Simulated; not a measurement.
# Mo2S4 sheet: levels of theory, part 2 of 2

The task, for Mo2S4 sheet: compare levels of theory.

DFT LDA, spin-orbit coupling, plane waves, PAW, and further levels as typed in the inputs. Earlier steps stand in the parts before.

### Step 3. Single point: r2SCAN with spin-orbit coupling

The input, input.yaml:

```yaml
crystal:
  lattice:
    - [3.16, 0.0, 0.0]
    - [-1.58, 2.736640276, 0.0]
    - [0.0, 0.0, 28.63]
  atoms:
    - { symbol: S, position: [0.6666666667, 0.3333333333, 0.3143555711] }
    - { symbol: Mo, position: [0.3333333333, 0.6666666667, 0.3690185121] }
    - { symbol: S, position: [0.6666666667, 0.3333333333, 0.423681453] }
    - { symbol: S, position: [0.3333333333, 0.6666666667, 0.576318547] }
    - { symbol: Mo, position: [0.6666666667, 0.3333333333, 0.6309814879] }
    - { symbol: S, position: [0.3333333333, 0.6666666667, 0.6856444289] }
  periodic: [true, true, false]
scf:
  occupations: { method: gaussian, width: 0.01 }
  n_extra_bands: 8
output:
  eigenvalues: true
  eigenstates:
    kpoints:
      - [0.333333, 0.333333, 0.0]
      - [0.0, 0.0, 0.0]
      - [0.133333, 0.133333, 0.0]
      - [0.15, 0.15, 0.0]
      - [0.166667, 0.166667, 0.0]
      - [0.183333, 0.183333, 0.0]
      - [0.2, 0.2, 0.0]
    top_band: c5
    e_range: [-2.5, 2.5]
kpoints:
  mp_grid: { grid: [12, 12, 1] }
hamiltonian:
  xc: r2scan
  pseudopotentials: { kind: paw_fr }
magnetization:
  noncollinear: true
  spin_orbit: true
```

Command:

```console
> dft run input.yaml --threads 4 --pin off --max-ram 14336MiB --backend cpu --events-out ev --progress --plain --runs-dir out
```

The program printed (excerpt; [...] marks lines left out):

```text
Warning: crystal.periodic: the lattice vector that does not repeat stood 0.000° off the slab's normal, 28.630 Å along it as the deck builds it. The run solves the slab on a vector along the normal, 45.060 Å long, with every atom where it was (on the deck's vector they left 18.00 Å outside [...]
Warning: RAYON_NUM_THREADS=4 ignored (pool sized by the plan → 4); use --threads N
[...]
scf.n_extra_bands = 8 over 52 filled bands (N_el = 52.0): the run solves 60 bands
[...]
Pseudopotentials: kind: paw_fr
Pseudopotential: S, paw_fr, valence charge 6, recommended cutoff 500 eV (meta_gga), S.paw#standard-fr
Pseudopotential: Mo, paw_fr, valence charge 14, recommended cutoff 500 eV (meta_gga), Mo.paw#standard-fr
Functional definition: r2SCAN
[...]
non-collinear run that drives no moment, with spin-orbit: no starting moment large enough to seed its density (crystal.atoms[].spin), no starting occupations that ask for one, no magnetisation constraint and no magnetic field, so the semilocal B_xc is pinned to zero
[...]
SCF iter  12: F=-13551.595070 eV  HF=-13551.595070 eV  |F-HF|=6.76e-9  |Δ(HF+E_count)|=   2.55e-9  Δρ=1.16e-6  dr2=1.06e-8  dr2_τ=4.33e-10  dr2_m=0.00e0 (ungated)  ethr=1.92e-10  |M|=0.00e0 ∫|m|=0.00e0 μB  |m|>n=0.0e0 m-floor=0.0e0 τ_xc=0.0e0  ⟨swp⟩=2.0  Hψ=1578  notcnv=0
[...]
NSCF: frozen V_eff on 7 k-points
SCF converged after 12 iterations
Magnetization: |M| = 0.0000 μB,  M = (+0.0000, +0.0000, +0.0000) μB
Absolute magnetization: 0.0000 μB (∫|m|)
  site 0: m = (+0.0000, +0.0000, +0.0000) μB, |m| = 0.0000 μB  (R = 0.99 Å)
  site 1: m = (+0.0000, +0.0000, +0.0000) μB, |m| = 0.0000 μB  (R = 0.99 Å)
  site 2: m = (+0.0000, +0.0000, +0.0000) μB, |m| = 0.0000 μB  (R = 0.99 Å)
  site 3: m = (+0.0000, +0.0000, +0.0000) μB, |m| = 0.0000 μB  (R = 0.99 Å)
  site 4: m = (+0.0000, +0.0000, +0.0000) μB, |m| = 0.0000 μB  (R = 0.99 Å)
  site 5: m = (+0.0000, +0.0000, +0.0000) μB, |m| = 0.0000 μB  (R = 0.99 Å)
Free energy (F): -13551.595070 eV
[...]
E sigma→0 (E₀):  -13551.595070 eV
Fermi energy:    -5.179264 eV
[...]
--- Band table (eV; the first three rows and the last of 19) ---
[...]
  the weakly bound empty levels are not read free of the cell's end (spinor_tau)
```

It took 2.6 min on 4 threads of Arm Neoverse V1, shared host; peak memory 3.1 GiB.

### Step 4. Single point: HSE06, no spin, mesh 6×6×1

Changes to input.yaml since step 3:

```diff
@@ -30,8 +30,4 @@
 kpoints:
-  mp_grid: { grid: [12, 12, 1] }
+  mp_grid: { grid: [6, 6, 1] }
 hamiltonian:
-  xc: r2scan
-  pseudopotentials: { kind: paw_fr }
-magnetization:
-  noncollinear: true
-  spin_orbit: true
+  xc: hse06
```

Command:

```console
> dft run input.yaml --threads 4 --pin off --max-ram 14336MiB --backend cpu --events-out ev --progress --plain --runs-dir out
```

The program printed (excerpt; [...] marks lines left out):

```text
Warning: crystal.periodic: the lattice vector that does not repeat stood 0.000° off the slab's normal, 28.630 Å along it as the deck builds it. The run solves the slab on a vector along the normal, 45.060 Å long, with every atom where it was (on the deck's vector they left 18.00 Å outside [...]
Warning: RAYON_NUM_THREADS=4 ignored (pool sized by the plan → 4); use --threads N
[...]
scf.n_extra_bands = 8 over 26 filled bands (N_el = 52.0): the run solves 34 bands
[...]
Pseudopotentials: kind: paw
Pseudopotential: S, paw, valence charge 6, recommended cutoff 420 eV (normal), S.paw
Pseudopotential: Mo, paw, valence charge 14, recommended cutoff 420 eV (normal), Mo.paw
Functional definition: HSE06
[...]
Crystal: 6 atoms, lattice volume = 389.669 Å³
Basis set: ecut = 420 eV, 7519 PW (Γ)
Bands: 34, of which v1, the nominal top of the filled ones, is band 26 counted from 1 (25 counted from 0)
Symmetry: 12 space group operations
Space group: P-3m1 (ITA 164), of the structure as read, at distance tolerance 7.3e-5 Å
k-points: 7 of 36
[...]
SCF 1 stopped early in 5 iterations: F = -13525.618270 eV  dr2 = 1.67e-4
[...]
Frozen-core exchange: fock
[...]
SCF 2 stopped early in 8 iterations: F = -13531.653521 eV  dr2 = 2.23e-6
hybrid outer 1: dexx = +1.709e-2 eV, tail = 2.52e-5 eV
[...]
Frozen-core exchange: fock
[...]
SCF iter   3: F=-13531.653481 eV  HF=-13531.653481 eV  |F-HF|=1.95e-8  |Δ(HF+E_count)|=   3.29e-7  Δρ=2.38e-6  dr2=2.76e-8  ethr=2.48e-10  ⟨swp⟩=3.1  Hψ=566  notcnv=0
[...]
hybrid outer 2: dexx = +5.984e-7 eV, tail = 7.01e-8 eV, Δε = 2.04e-3 eV (about 1.10e-4 eV left of the loop's levels)
NSCF: frozen V_eff on 7 k-points
hybrid SCF converged: 2 outer / 11 inner (+5 warm-up), last move |dexx| = 5.98e-7 eV, tail = 7.01e-8 eV
Stability not checked: this state was not tested for a lower state beside it, because the functional holds exact exchange (a hybrid, or Hartree-Fock), whose exchange loop this test does not read (fock_operator; see scf.lower_state_search)
Free energy (F): -13531.653481 eV
Frozen-core exchange: fock
[...]
E sigma→0 (E₀):  -13531.653481 eV
Fermi energy:    -5.240918 eV
[...]
--- Band table (eV; the first three rows and the last of 7) ---
[...]
  the weakly bound empty levels are not read free of the cell's end (exact_exchange)
```

It took 4 min on 4 threads of Arm Neoverse V1, shared host; peak memory 5.7 GiB.

### Step 5. The runs side by side

What follows sums up all 2 parts.

```
step                            level   k mesh  energy (eV)  gap on the mesh (eV)     time
   2     LDA with spin-orbit coupling  12×12×1   -13171.796                  1.67     90 s
   3  r2SCAN with spin-orbit coupling  12×12×1   -13551.595                  1.78  2.6 min
   4                            HSE06    6×6×1   -13531.653                  2.23    4 min
```

Totals of different systems or levels have different zeros; only balanced differences at one level mean anything.

**Reading.** The rows set the runs side by side; convergence of the settings was not tested in this session.
